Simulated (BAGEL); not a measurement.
**HF/3-21G (density fitting with qzvpp-jkfit) run of CH5FOSi (SMILES CO[SiH2]F)**

Aim: the energy change on altering one bond length of CH5FOSi at HF/3-21G (density fitting with qzvpp-jkfit), from 2 runs. 

Program for the calculation: BAGEL 1.2.2.

5 further runs of the same task are left out: 5 that didn't finish.

### Step 1. The system as given

The species is CH5FOSi (9 atoms), meant as a singlet with charge 0. SMILES: `CO[SiH2]F`. The coordinates come from a PBE0-D4/def2-TZVP relaxation. This is one conformer, not always the lowest.

Bond lengths: C1–O2 1.412 Å, O2–Si3 1.623 Å, Si3–F4 1.598 Å, C1–H5 1.094 Å, C1–H6 1.091 Å, C1–H7 1.096 Å, Si3–H8 1.474 Å, Si3–H9 1.483 Å. Some angles: C1–O2–Si3 125.2°, O2–Si3–F4 111.1°, O2–C1–H5 110.6°, O2–C1–H6 108.3°, O2–C1–H7 111.7°, O2–Si3–H8 106.8°, O2–Si3–H9 110.6°, F4–Si3–H8 108.2°, F4–Si3–H9 105.9°, H5–C1–H6 108.8°.

### Step 2. A single-point energy at HF/3-21G (density fitting with qzvpp-jkfit)

The input, hf.json:

```json
{ "bagel": [

{
  "title": "molecule",
  "basis": "3-21g",
  "df_basis": "qzvpp-jkfit",
  "angstrom": "true",
  "geometry": [
    { "atom": "C", "xyz": [      -0.280200,       1.150700,      -0.688400 ] },
    { "atom": "O", "xyz": [      -0.743600,      -0.064200,      -0.138000 ] },
    { "atom": "Si", "xyz": [       0.168900,      -1.127700,       0.679900 ] },
    { "atom": "F", "xyz": [       1.202000,      -1.865200,      -0.290100 ] },
    { "atom": "H", "xyz": [       0.189600,       0.979000,      -1.660800 ] },
    { "atom": "H", "xyz": [      -1.135900,       1.813600,      -0.823000 ] },
    { "atom": "H", "xyz": [       0.443400,       1.643500,      -0.029000 ] },
    { "atom": "H", "xyz": [      -0.748200,      -2.141700,       1.231900 ] },
    { "atom": "H", "xyz": [       0.992400,      -0.434200,       1.700300 ] }
  ]
},

{ "title": "hf", "charge": 0 },

{ "title": "print", "file": "orbitals.molden", "orbitals": "true" }

]}
```

Launch:

```console
$ BAGEL_NUM_THREADS=1 BAGEL hf.json > hf.out
```

The program printed:

```text
* using 1 threads per process

  ===============================================================
  ===============================================================

  *** Geometry ***

  { "atom" : "C", "xyz" : [     -0.529501,      2.174508,     -1.300887 ] },
  { "atom" : "O", "xyz" : [     -1.405200,     -0.121320,     -0.260782 ] },
  { "atom" : "Si", "xyz" : [      0.319175,     -2.131044,      1.284825 ] },
  { "atom" : "F", "xyz" : [      2.271451,     -3.524717,     -0.548210 ] },
  { "atom" : "H", "xyz" : [      0.358292,      1.850042,     -3.138457 ] },
  { "atom" : "H", "xyz" : [     -2.146540,      3.427207,     -1.555245 ] },
  { "atom" : "H", "xyz" : [      0.837905,      3.105765,     -0.054802 ] },
  { "atom" : "H", "xyz" : [     -1.413893,     -4.047226,      2.327954 ] },
  { "atom" : "H", "xyz" : [      1.875364,     -0.820519,      3.213101 ] },

  Number of auxiliary basis functions:      447

  Since a DF basis is specified, we compute 2- and 3-index integrals:
    o Being stored without compression. Storage requirement is 0.009 GB

  Number of basis functions:       50
  Number of electrons      :       42

    * METHOD: MOLECULE                             0.16

  *** RHF ***

  === Nuclear Repulsion ===
   182.2719745510

      * DIIS with orbital gradients will be used.

  === RHF iteration (3-21g) ===
      0       -501.24850930          0.02622216           0.04
      1       -501.35274731          0.01508025           0.03
      2       -501.39086988          0.00127828           0.03
      3       -501.39137141          0.00034154           0.03
      4       -501.39139602          0.00008363           0.03
      5       -501.39139896          0.00002105           0.03
      6       -501.39139916          0.00000784           0.04
      7       -501.39139918          0.00000141           0.03
      8       -501.39139919          0.00000023           0.04
      9       -501.39139919          0.00000009           0.04
     10       -501.39139919          0.00000003           0.03
     11       -501.39139919          0.00000001           0.03
    * SCF iteration converged.

    * Permanent dipole moment:
           (   -0.070063,    -0.747571,    -0.295331) a.u.

    * METHOD: HF                                   0.54

    * METHOD: PRINT                                0.01

  ===============================================================
```

Wall time 0.87 s (1 thread of Arm Neoverse V1, shared host); peak memory 0.083 GiB.

### Step 3. The distorted shape

The input, input.json:

```json
{ "bagel": [

{
  "title": "molecule",
  "basis": "3-21g",
  "df_basis": "qzvpp-jkfit",
  "angstrom": true,
  "geometry": [
    { "atom": "C", "xyz": [   -0.553946,    1.469745,   -0.933766 ] },
    { "atom": "O", "xyz": [   -1.017346,    0.254845,   -0.383366 ] },
    { "atom": "Si", "xyz": [    0.168900,   -1.127700,    0.679900 ] },
    { "atom": "F", "xyz": [    1.202000,   -1.865200,   -0.290100 ] },
    { "atom": "H", "xyz": [   -0.084146,    1.298045,   -1.906166 ] },
    { "atom": "H", "xyz": [   -1.409646,    2.132645,   -1.068366 ] },
    { "atom": "H", "xyz": [    0.169654,    1.962545,   -0.274366 ] },
    { "atom": "H", "xyz": [   -0.748200,   -2.141700,    1.231900 ] },
    { "atom": "H", "xyz": [    0.992400,   -0.434200,    1.700300 ] }
  ]
},
{
  "title": "hf"
},
{
  "title": "print",
  "file": "orbitals.molden",
  "orbitals": true
}

]}
```

Launch:

```console
$ BAGEL_NUM_THREADS=1 BAGEL input.json > input.out
```

The program printed:

```text
* using 1 threads per process

  ===============================================================
  ===============================================================

  *** Geometry ***

  { "atom" : "C", "xyz" : [     -1.046806,      2.777416,     -1.764562 ] },
  { "atom" : "O", "xyz" : [     -1.922505,      0.481587,     -0.724457 ] },
  { "atom" : "Si", "xyz" : [      0.319175,     -2.131044,      1.284825 ] },
  { "atom" : "F", "xyz" : [      2.271451,     -3.524717,     -0.548210 ] },
  { "atom" : "H", "xyz" : [     -0.159013,      2.452950,     -3.602132 ] },
  { "atom" : "H", "xyz" : [     -2.663845,      4.030115,     -2.018919 ] },
  { "atom" : "H", "xyz" : [      0.320600,      3.708673,     -0.518477 ] },
  { "atom" : "H", "xyz" : [     -1.413893,     -4.047226,      2.327954 ] },
  { "atom" : "H", "xyz" : [      1.875364,     -0.820519,      3.213101 ] },

  Number of auxiliary basis functions:      447

  Since a DF basis is specified, we compute 2- and 3-index integrals:
    o Being stored without compression. Storage requirement is 0.009 GB

  Number of basis functions:       50
  Number of electrons      :       42

    * METHOD: MOLECULE                             0.15

  *** RHF ***

  === Nuclear Repulsion ===
   166.6258571022

      * DIIS with orbital gradients will be used.

  === RHF iteration (3-21g) ===
      0       -501.12432079          0.02991573           0.04
      1       -501.24326996          0.02021481           0.03
      2       -501.31666607          0.00214218           0.03
      3       -501.31789641          0.00102982           0.03
      4       -501.31815979          0.00021609           0.03
      5       -501.31820007          0.00005830           0.03
      6       -501.31820293          0.00001946           0.03
      7       -501.31820314          0.00000776           0.03
      8       -501.31820318          0.00000388           0.03
      9       -501.31820319          0.00000111           0.03
     10       -501.31820319          0.00000032           0.03
     11       -501.31820319          0.00000016           0.03
     12       -501.31820319          0.00000008           0.03
     13       -501.31820319          0.00000002           0.03
     14       -501.31820319          0.00000001           0.03
     15       -501.31820319          0.00000000           0.03
    * SCF iteration converged.

    * Permanent dipole moment:
           (   -0.302728,    -0.197465,    -0.718397) a.u.

    * METHOD: HF                                   0.67

    * METHOD: PRINT                                0.01

  ===============================================================
```

Run time: 1 s. Hardware: 1 thread of Arm Neoverse V1, shared host; peak memory 0.083 GiB.

### Step 4. Results

At HF/3-21G (density fitting with qzvpp-jkfit):

| quantity | value |
| --- | --- |
| first shape: total energy | -501.39140 Eh |
| first shape: dipole moment | 2.05 D |
| first shape: HOMO energy | -12.40 eV |
| first shape: LUMO energy | 5.33 eV |
| first shape: HOMO–LUMO gap | 17.73 eV |
| distorted shape: total energy | -501.31820 Eh |
| distorted shape: dipole moment | 2.04 D |
| distorted shape: HOMO energy | -10.99 eV |
| distorted shape: LUMO energy | 3.47 eV |
| distorted shape: HOMO–LUMO gap | 14.46 eV |
| energy change with the O2–Si3 bond stretched from 1.623 to 2.109 Å | 1.992 eV |

What this shows: With the O2–Si3 bond stretched from 1.623 to 2.109 Å the energy rises by 1.99 eV (192 kJ/mol). The first shape isn't relaxed at this level, so the change isn't measured from a minimum.
